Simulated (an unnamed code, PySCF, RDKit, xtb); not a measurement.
# Isomers of C5H6ClNS, a sample narrowed down

Which of a sample of isomers of C5H6ClNS is the most stable in the gas at 298.15 K, and what are its properties? The sample is small against all isomers, and the most stable one of this formula need not be in it.

The funnel: GFN2-xTB relaxations, single points with a density functional, relaxations at PBE-D3(BJ)/def2-SVP, harmonic vibrations (at GFN2-xTB), and a last energy at a higher level. All values are calculated.

**1. Drawing up candidates**

Isomers were taken from a list of plausible structures; this is a sample, not all of them. That gives 5 candidates.

```
label                  SMILES     spin
 c020    C[C@@H](C#N)C(=S)CCl  singlet
 c027       C/C(C#N)=C(/S)CCl  singlet
 c243       C/C(C#N)=C(\S)CCl  singlet
 c302  C[C@@H](C#N)/C(S)=C\Cl  singlet
 c869  C[C@@H](C#N)/C(S)=C/Cl  singlet
```

Candidates are built by distance geometry, with a force field where one applies, in up to four conformers (letters a to d).

**2. Search with GFN2-xTB**

All 13 starts are relaxed the same way. One of them, c027b (taken from a list of tautomers, embedded by distance geometry and MMFF94), in full:

The input, start.xyz:

```xyz
14
c027b
C     -0.981498    -0.733976    -1.565530
C     -1.266027     0.401824    -2.467076
C     -0.825045     0.239359    -3.815004
C     -1.950168     1.529680    -2.134363
C     -2.504145     1.703126    -0.758570
Cl    -1.275559     2.447814     0.324873
N     -0.366345     0.099511    -4.912938
S     -2.285446     2.856182    -3.228556
H     -1.100602    -0.524914    -0.476187
H     -1.568143    -1.618375    -1.840822
H      0.091284    -1.037043    -1.672449
H     -1.409787     2.597731    -4.224860
H     -2.857449     0.761577    -0.272206
H     -3.385756     2.348556    -0.775725
```

Launch:

```
xtb start.xyz --gfn 2 --opt
```

The program printed, cut to the lines that bear on the results:

```text
* xtb version 6.7.1
[...]
          :  # basis functions                  50          :
[...]
          :  # electrons                        44          :
[...]
          :  Hamiltonian                  GFN2-xTB          :
[...]
          :  net charge                          0          :
          :  unpaired electrons                  0          :
[...]
   *** convergence criteria satisfied after 14 iterations ***
[...]
   *** GEOMETRY OPTIMIZATION CONVERGED AFTER 32 ITERATIONS ***
[...]
   *** convergence criteria satisfied after 3 iterations ***
[...]
         ::                     SUMMARY                     ::
         :::::::::::::::::::::::::::::::::::::::::::::::::::::
         :: total energy             -24.423407462628 Eh    ::
         :: gradient norm              0.000213468596 Eh/a0 ::
         :: HOMO-LUMO gap              2.851223416686 eV    ::
         ::.................................................::
         :: SCC energy               -24.738055574423 Eh    ::
         :: -> isotropic ES            0.016667337783 Eh    ::
         :: -> anisotropic ES          0.002386002479 Eh    ::
         :: -> anisotropic XC          0.023856057752 Eh    ::
         :: -> dispersion             -0.012761693526 Eh    ::
         :: repulsion energy           0.314648111796 Eh    ::
         :: add. restraining           0.000000000000 Eh    ::
         :: total charge               0.000000000000 e     ::
         :::::::::::::::::::::::::::::::::::::::::::::::::::::
[...]
        22        2.0000           -0.3960080             -10.7759 (HOMO)
        23                         -0.2912275              -7.9247 (LUMO)
[...]
          | TOTAL ENERGY              -24.423407462628 Eh   |
          | GRADIENT NORM               0.000213468596 Eh/α |
          | HOMO-LUMO GAP               2.851223416686 eV   |
           -------------------------------------------------
[...]
```

**3. Distinct minima at GFN2-xTB**

13 of the 13 relaxations converged. 13 distinct structures remain:

```
label  start            SMILES after     spin  energy (kcal/mol)
c243a  drawn       C/C(C#N)=C(\S)CCl  singlet                0.0
c027b  drawn       C/C(C#N)=C(/S)CCl  singlet                0.5
c243b  drawn       C/C(C#N)=C(\S)CCl  singlet                1.7
c869a  drawn  C[C@@H](C#N)/C(S)=C/Cl  singlet                2.1
c027a  drawn       C/C(C#N)=C(/S)CCl  singlet                2.7
c302b  drawn  C[C@@H](C#N)/C(S)=C\Cl  singlet                3.0
c869b  drawn  C[C@@H](C#N)/C(S)=C/Cl  singlet                3.1
c302a  drawn  C[C@@H](C#N)/C(S)=C\Cl  singlet                3.2
c020b  drawn    C[C@@H](C#N)C(=S)CCl  singlet                3.8
c020c  drawn    C[C@@H](C#N)C(=S)CCl  singlet                4.5
c302c  drawn  C[C@@H](C#N)/C(S)=C\Cl  singlet                4.5
c869c  drawn  C[C@@H](C#N)/C(S)=C/Cl  singlet                4.6
c020a  drawn    C[C@@H](C#N)C(=S)CCl  singlet                4.9
```

**4. Screening with a density functional**

A choice of the minima (the low ones first, few conformers of a pattern, up to a cap) and the lowest that fell apart get a single point at r2SCAN-D4/def2-SVP on the tight-binding geometry, and one at HF/STO-3G for comparison. Some singlets are also tried as triplets at the same geometry (label ending in t). Within 40 kcal/mol but not screened, among others: c302c, c869c, c020a. The first, c243a:

The input, input.yaml:

```yaml
crystal:
  periodic: [false, false, false]
  atoms:
    - symbol: C
      position_ang: [-0.892065, 2.046150, -0.803948]
    - symbol: C
      position_ang: [0.192503, 2.113584, -1.834943]
    - symbol: C
      position_ang: [1.014954, 3.257582, -1.785559]
    - symbol: C
      position_ang: [0.421730, 1.156146, -2.756521]
    - symbol: C
      position_ang: [1.527109, 1.233748, -3.753350]
    - symbol: Cl
      position_ang: [0.870066, 1.302621, -5.430782]
    - symbol: N
      position_ang: [1.661222, 4.204395, -1.722675]
    - symbol: S
      position_ang: [-0.578074, -0.292227, -2.803330]
    - symbol: H
      position_ang: [-0.495943, 1.650286, 0.131834]
    - symbol: H
      position_ang: [-1.692164, 1.390611, -1.142750]
    - symbol: H
      position_ang: [-1.292265, 3.039422, -0.609136]
    - symbol: H
      position_ang: [-0.193230, -0.659979, -4.024216]
    - symbol: H
      position_ang: [2.166237, 0.350037, -3.710921]
    - symbol: H
      position_ang: [2.122738, 2.135317, -3.608064]
basis:
  gaussian: {orbitals: def2-SVP}
scf: {lower_state_search: off}
hamiltonian: {xc: r2scan, dispersion: d4}
output: {orbitals: {seedname: orbitals}}
```

Launch:

```
dft run input.yaml --threads 2 --pin off --max-ram 5220MiB --events-out events.jsonl --progress --plain --runs-dir runs
```

The program printed, cut to the lines that bear on the results:

```text
Warning: RAYON_NUM_THREADS=2 ignored (pool sized by the plan → 2); use --threads N
Functional definition: r2SCAN
  name "r2SCAN"
[...]
1710 factors; their error is unknown
[...]
mean field -30112.07234801 eV, -1106.5982480938 hartree, gradient 4.6e-6 eV, S^2 0.000000; 0 other end points of the search recorded, 0 dependent functions left out
reference -30112.07235713 eV, -1106.5982484289 hartree; 38, 38 occupied and 112, 112 virtual orbitals, 1710 factors
Total energy: -30112.18900385 eV, -1106.6025351167 hartree
Checks for a lower state left out: stability, starts, cluster_reference, orbital_swaps, neighbouring_geometries, increment
```

It took 4.2 s on 2 threads of Arm Neoverse V2, shared host; peak memory 0.2 GiB.

Relative energies in kcal/mol, each column from its lowest structure that stays in one piece:

```
 label                  SMILES     spin  GFN2-xTB  HF/STO-3G  r2SCAN-D4/def2-SVP
 c243a       C/C(C#N)=C(\S)CCl  singlet       0.0        0.0                 0.0
 c027b       C/C(C#N)=C(/S)CCl  singlet       0.5        1.7                 2.4
 c243b       C/C(C#N)=C(\S)CCl  singlet       1.7        1.9                 2.9
 c027a       C/C(C#N)=C(/S)CCl  singlet       2.7        1.8                 4.1
 c020b    C[C@@H](C#N)C(=S)CCl  singlet       3.8        7.1                 6.9
 c869a  C[C@@H](C#N)/C(S)=C/Cl  singlet       2.1        5.8                 7.1
 c869b  C[C@@H](C#N)/C(S)=C/Cl  singlet       3.1        5.6                 7.3
 c020c    C[C@@H](C#N)C(=S)CCl  singlet       4.5       10.7                 8.9
 c302a  C[C@@H](C#N)/C(S)=C\Cl  singlet       3.2        5.7                 9.5
 c302b  C[C@@H](C#N)/C(S)=C\Cl  singlet       3.0        8.0                10.7
c243at       C/C(C#N)=C(\S)CCl  triplet         –          –                69.2
```

**5. Third filter: density-functional geometries**

5 candidates are relaxed at PBE-D3(BJ)/def2-SVP (chosen among the lowest in one piece, one conformer a pattern). The first, c243a:

The input, input.yaml:

```yaml
crystal:
  periodic: [false, false, false]
  atoms:
    - {symbol: C, position_ang: [-0.892065, 2.046150, -0.803948]}
    - {symbol: C, position_ang: [0.192503, 2.113584, -1.834943]}
    - {symbol: C, position_ang: [1.014954, 3.257582, -1.785559]}
    - {symbol: C, position_ang: [0.421730, 1.156146, -2.756521]}
    - {symbol: C, position_ang: [1.527109, 1.233748, -3.753350]}
    - {symbol: Cl, position_ang: [0.870066, 1.302621, -5.430782]}
    - {symbol: "N", position_ang: [1.661222, 4.204395, -1.722675]}
    - {symbol: S, position_ang: [-0.578074, -0.292227, -2.803330]}
    - {symbol: H, position_ang: [-0.495943, 1.650286, 0.131834]}
    - {symbol: H, position_ang: [-1.692164, 1.390611, -1.142750]}
    - {symbol: H, position_ang: [-1.292265, 3.039422, -0.609136]}
    - {symbol: H, position_ang: [-0.193230, -0.659979, -4.024216]}
    - {symbol: H, position_ang: [2.166237, 0.350037, -3.710921]}
    - {symbol: H, position_ang: [2.122738, 2.135317, -3.608064]}
basis:
  gaussian:
    orbitals: def2-SVP
hamiltonian:
  xc: {name: PBE}
  dispersion: d3bj
scf:
  lower_state_search: "off"
relax:
  f_tol: 0.006
```

Launch:

```
dft run input.yaml --threads 2 --pin off --max-ram 5220MiB --events-out events.jsonl --progress --plain --runs-dir runs
```

The program printed, cut to the lines that bear on the results:

```text
Warning: RAYON_NUM_THREADS=2 ignored (pool sized by the plan → 2); use --threads N
[...]
Functional definition: PBE
  name "PBE"
[...]
1710 factors; their error is unknown
[...]
mean field -30099.18879520 eV, -1106.1247862606 hartree, gradient 4.3e-6 eV, S^2 0.000000; 0 other end points of the search recorded, 0 dependent functions left out
[...]
reference -30099.18883121 eV, -1106.1247875841 hartree; 38, 38 occupied and 112, 112 virtual orbitals, 1710 factors
[...]
Atom 10 at    -1.256719     3.039129    -0.491441 Å, force     0.001632    -0.003678    -0.001187 eV/Å
Atom 11 at    -0.310119    -0.580140    -4.109572 Å, force    -0.000063     0.000436     0.000295 eV/Å
Atom 12 at     2.290235     0.481971    -3.573998 Å, force     0.000028    -0.000011    -0.000204 eV/Å
Atom 13 at     1.996889     2.256982    -3.731555 Å, force    -0.000271    -0.000184     0.000316 eV/Å
Dipole moment:    -0.252334    -0.604858     0.035178 e Å
Checks for a lower state left out: stability, starts, cluster_reference, orbital_swaps, neighbouring_geometries, increment
```

It took 37 s on 2 threads of Arm Neoverse V2, shared host; peak memory 0.21 GiB.

Energy change by step (eV): 0.0000, -0.1387, -0.1481, -0.1513, -0.1532, -0.1540, -0.1543, -0.1544, -0.1545, -0.1546, -0.1546, -0.1546, -0.1546.

After the run. Bond lengths: C1–C2 1.508 Å, C2–C3 1.430 Å, C2–C4 1.375 Å, C4–C5 1.503 Å, C5–Cl6 1.814 Å, C3–N7 1.177 Å, C4–S8 1.763 Å, C1–H9 1.111 Å, C1–H10 1.109 Å, C1–H11 1.107 Å, S8–H12 1.369 Å, C5–H13 1.108 Å, C5–H14 1.106 Å. Some angles: C1–C2–C3 117.1°, C1–C2–C4 123.6°, C3–C2–C4 119.3°, C2–C3–N7 178.0°, C2–C4–C5 121.9°, C2–C4–S8 120.0°, C5–C4–S8 117.9°, C4–C5–Cl6 112.7°, C2–C1–H9 111.2°, C2–C1–H10 110.3°.

**6. Ranking at PBE-D3(BJ)/def2-SVP**

```
label     spin  r2SCAN-D4/def2-SVP (kcal/mol)  PBE-D3(BJ)/def2-SVP, relaxed (kcal/mol)  time
c243a  singlet                            0.0                                      0.0  37 s
c027b  singlet                            2.4                                      2.3  44 s
c869a  singlet                            7.1                                      6.5  33 s
c020b  singlet                            6.9                                      7.2  42 s
c302a  singlet                            9.5                                      9.0  50 s
```

c243a: Bond lengths: C1–C2 1.508 Å, C2–C3 1.430 Å, C2–C4 1.375 Å, C4–C5 1.503 Å, C5–Cl6 1.814 Å, C3–N7 1.177 Å, C4–S8 1.763 Å, C1–H9 1.111 Å, C1–H10 1.109 Å, C1–H11 1.107 Å, S8–H12 1.369 Å, C5–H13 1.108 Å, C5–H14 1.106 Å. Some angles: C1–C2–C3 117.1°, C1–C2–C4 123.6°, C3–C2–C4 119.3°, C2–C3–N7 178.0°, C2–C4–C5 121.9°, C2–C4–S8 120.0°, C5–C4–S8 117.9°, C4–C5–Cl6 112.7°, C2–C1–H9 111.2°, C2–C1–H10 110.3°.

c027b: Bond lengths: C1–C2 1.515 Å, C2–C3 1.426 Å, C2–C4 1.377 Å, C4–C5 1.504 Å, C5–Cl6 1.816 Å, C3–N7 1.178 Å, C4–S8 1.757 Å, C1–H9 1.107 Å, C1–H10 1.111 Å, C1–H11 1.106 Å, S8–H12 1.367 Å, C5–H13 1.106 Å, C5–H14 1.106 Å. Some angles: C1–C2–C3 117.9°, C1–C2–C4 123.1°, C3–C2–C4 119.0°, C2–C3–N7 179.2°, C2–C4–C5 121.3°, C2–C4–S8 125.9°, C5–C4–S8 112.7°, C4–C5–Cl6 111.7°, C2–C1–H9 111.0°, C2–C1–H10 111.5°.

c869a: Bond lengths: C1–C2 1.548 Å, C2–C3 1.468 Å, C2–C4 1.529 Å, C4–C5 1.354 Å, C5–Cl6 1.735 Å, C3–N7 1.171 Å, C4–S8 1.768 Å, C1–H9 1.107 Å, C1–H10 1.107 Å, C1–H11 1.107 Å, C2–H12 1.115 Å, S8–H13 1.366 Å, C5–H14 1.099 Å. Some angles: C1–C2–C3 110.4°, C1–C2–C4 112.6°, C3–C2–C4 111.8°, C2–C3–N7 178.1°, C2–C4–C5 121.7°, C2–C4–S8 112.8°, C5–C4–S8 125.5°, C4–C5–Cl6 123.8°, C1–C2–H12 108.4°, C3–C2–H12 106.3°.

c020b: Bond lengths: C1–C2 1.533 Å, C2–C3 1.471 Å, C2–C4 1.536 Å, C4–C5 1.510 Å, C5–Cl6 1.811 Å, C3–N7 1.171 Å, C4–S8 1.634 Å, C1–H9 1.106 Å, C1–H10 1.106 Å, C1–H11 1.107 Å, C2–H12 1.117 Å, C5–H13 1.111 Å, C5–H14 1.104 Å. Some angles: C1–C2–C3 111.7°, C1–C2–C4 115.4°, C3–C2–C4 109.2°, C2–C3–N7 178.2°, C2–C4–C5 116.6°, C2–C4–S8 123.2°, C5–C4–S8 120.2°, C4–C5–Cl6 113.2°, C1–C2–H12 109.8°, C3–C2–H12 105.7°.

**7. Vibrations and thermal terms**

The lowest few go on as finalists. In this search the thermal terms come from GFN2-xTB at its own nearest minimum. The first, c243a:

The input, start.xyz:

```xyz
14
c243a
C     -0.895503     2.032845    -0.777738
C      0.183315     2.124087    -1.827819
C      1.045964     3.263956    -1.778308
C      0.394887     1.162014    -2.787190
C      1.525013     1.257889    -3.773438
Cl     0.984330     0.997277    -5.485660
N      1.731983     4.217513    -1.707339
S     -0.587913    -0.301328    -2.798604
H     -0.519161     1.539700     0.143974
H     -1.750383     1.435797    -1.155672
H     -1.256719     3.039129    -0.491441
H     -0.310119    -0.580140    -4.109572
H      2.290235     0.481971    -3.573998
H      1.996889     2.256982    -3.731555
```

Launch:

```
xtb start.xyz --gfn 2 --ohess tight
```

The program printed, cut to the lines that bear on the results:

```text
[...]
         ::                     SUMMARY                     ::
         :::::::::::::::::::::::::::::::::::::::::::::::::::::
         :: total energy             -24.424306502220 Eh    ::
         :: gradient norm              0.000153473355 Eh/a0 ::
         :: HOMO-LUMO gap              2.938884320655 eV    ::
         ::.................................................::
         :: SCC energy               -24.739670296723 Eh    ::
         :: -> isotropic ES            0.016481619616 Eh    ::
         :: -> anisotropic ES          0.001266994446 Eh    ::
         :: -> anisotropic XC          0.023416173645 Eh    ::
         :: -> dispersion             -0.012494010170 Eh    ::
         :: repulsion energy           0.315363794503 Eh    ::
         :: add. restraining           0.000000000000 Eh    ::
         :: total charge               0.000000000000 e     ::
         :::::::::::::::::::::::::::::::::::::::::::::::::::::
[...]
          | TOTAL ENERGY              -24.424306502529 Eh   |
          | TOTAL ENTHALPY            -24.318949470051 Eh   |
          | TOTAL FREE ENERGY         -24.365915038047 Eh   |
          | GRADIENT NORM               0.000155965368 Eh/α |
[...]
```

**8. Thermal terms of the finalists**

As xtb prints them, at 298.15 K, with its own treatment of low modes:

```
label                  SMILES     spin  lowest mode (cm⁻¹)  zero-point (kcal/mol)  G − E (kcal/mol)
c243a       C/C(C#N)=C(\S)CCl  singlet                  46                   59.3              36.6
c027b       C/C(C#N)=C(/S)CCl  singlet                  61                   59.4              37.0
c869a  C[C@@H](C#N)/C(S)=C/Cl  singlet                  31                   59.5              37.3
c020b    C[C@@H](C#N)C(=S)CCl  singlet                  19                   61.4              39.1
c302a  C[C@@H](C#N)/C(S)=C\Cl  singlet                  17                   59.4              37.1
```

**9. Energies at the top level**

Each finalist gets a single point at CCSD(T)/def2-SVP + MP2/def2-TZVPP - MP2/def2-SVP.

c243a, CCSD(T)/def2-SVP:

The input, input.yaml:

```yaml
crystal:
  periodic: [false, false, false]
  atoms:
    - symbol: C
      position_ang: [-0.895503, 2.032845, -0.777738]
    - symbol: C
      position_ang: [0.183315, 2.124087, -1.827819]
    - symbol: C
      position_ang: [1.045964, 3.263956, -1.778308]
    - symbol: C
      position_ang: [0.394887, 1.162014, -2.787190]
    - symbol: C
      position_ang: [1.525013, 1.257889, -3.773438]
    - symbol: Cl
      position_ang: [0.984330, 0.997277, -5.485660]
    - symbol: N
      position_ang: [1.731983, 4.217513, -1.707339]
    - symbol: S
      position_ang: [-0.587913, -0.301328, -2.798604]
    - symbol: H
      position_ang: [-0.519161, 1.539700, 0.143974]
    - symbol: H
      position_ang: [-1.750383, 1.435797, -1.155672]
    - symbol: H
      position_ang: [-1.256719, 3.039129, -0.491441]
    - symbol: H
      position_ang: [-0.310119, -0.580140, -4.109572]
    - symbol: H
      position_ang: [2.290235, 0.481971, -3.573998]
    - symbol: H
      position_ang: [1.996889, 2.256982, -3.731555]
basis:
  gaussian: {orbitals: def2-SVP}
correlation: {method: ccsd_t, frozen_orbitals: {C: 1, Cl: 5, S: 5, "N": 1, H: 0}}
```

Launch:

```
dft run input.yaml --threads 2 --pin off --max-ram 5220MiB --events-out events.jsonl --progress --plain --runs-dir runs
```

The program printed, cut to the lines that bear on the results:

```text
Warning: RAYON_NUM_THREADS=2 ignored (pool sized by the plan → 2); use --threads N
Functional definition: HF
  name "HF"
[...]
1507 factors; integrals over basis functions are off by at most 1.3e-3 eV
[...]
mean field -30036.40459454 eV, -1103.8175094431 hartree, gradient 2.2e-6 eV, S^2 0.000000; 0 other end points of the search recorded, 0 dependent functions left out; unrestricted orbitals would lower it
16 core orbitals not correlated: weight in the atoms' cores, before any rotation towards them, 1.000 or more for the frozen orbitals, at most 0.000 for the correlated occupied ones
reference -30036.40459454 eV, -1103.8175094431 hartree; 22, 22 occupied and 112, 112 virtual orbitals, 1507 factors
second order -29.94359695 eV of doubles, -0.00000000 eV of singles
cycle   1  -30.42658919 eV  change   -4.8e-1 eV  update   1.4e-1
[...]
cycle   9  -31.55997278 eV  change    7.1e-6 eV  update   4.9e-5
perturbative correction -1.24556028 eV, -0.0457734961 hartree
Total energy: -30069.21012760 eV, -1105.0230905467 hartree
```

It took 70 s on 2 threads of Arm Neoverse V2, shared host; peak memory 1.3 GiB.

**10. c243a at MP2/def2-TZVPP**

The input, input.yaml:

```yaml
crystal:
  periodic: [false, false, false]
  atoms:
    - {symbol: C, position_ang: [-0.895503, 2.032845, -0.777738]}
    - {symbol: C, position_ang: [0.183315, 2.124087, -1.827819]}
    - {symbol: C, position_ang: [1.045964, 3.263956, -1.778308]}
    - {symbol: C, position_ang: [0.394887, 1.162014, -2.787190]}
    - {symbol: C, position_ang: [1.525013, 1.257889, -3.773438]}
    - {symbol: Cl, position_ang: [0.984330, 0.997277, -5.485660]}
    - {symbol: N, position_ang: [1.731983, 4.217513, -1.707339]}
    - {symbol: S, position_ang: [-0.587913, -0.301328, -2.798604]}
    - {symbol: H, position_ang: [-0.519161, 1.539700, 0.143974]}
    - {symbol: H, position_ang: [-1.750383, 1.435797, -1.155672]}
    - {symbol: H, position_ang: [-1.256719, 3.039129, -0.491441]}
    - {symbol: H, position_ang: [-0.310119, -0.580140, -4.109572]}
    - {symbol: H, position_ang: [2.290235, 0.481971, -3.573998]}
    - {symbol: H, position_ang: [1.996889, 2.256982, -3.731555]}
basis:
  gaussian:
    orbitals: def2-TZVPP
magnetization:
  spin_polarized: false
correlation:
  method: mp2
  frozen_orbitals: {C: 1, Cl: 5, S: 5, "N": 1, H: 0}
```

Launch:

```
dft run input.yaml --threads 2 --pin off --max-ram 5220MiB --events-out events.jsonl --progress --plain --runs-dir runs
```

The program printed, cut to the lines that bear on the results:

```text
Warning: RAYON_NUM_THREADS=2 ignored (pool sized by the plan → 2); use --threads N
[... 2 set-up lines as earlier in the session ...]
[...]
2114 factors; integrals over basis functions are off by at most 1.1e-3 eV
[...]
mean field -30052.00822399 eV, -1104.3909322489 hartree, gradient 6.8e-6 eV, S^2 0.000000; 0 other end points of the search recorded, 0 dependent functions left out; unrestricted orbitals would lower it
16 core orbitals not correlated: weight in the atoms' cores, before any rotation towards them, 1.000 or more for the frozen orbitals, at most 0.000 for the correlated occupied ones
reference -30052.00822399 eV, -1104.3909322489 hartree; 22, 22 occupied and 316, 316 virtual orbitals, 2114 factors
second order -37.39389800 eV of doubles, -0.00000000 eV of singles
Total energy: -30089.40212200 eV, -1105.7651326541 hartree
```

Wall time 24 s (2 threads of Arm Neoverse V2, shared host); peak memory 1.3 GiB.

(Continued in part 2 of 2.)
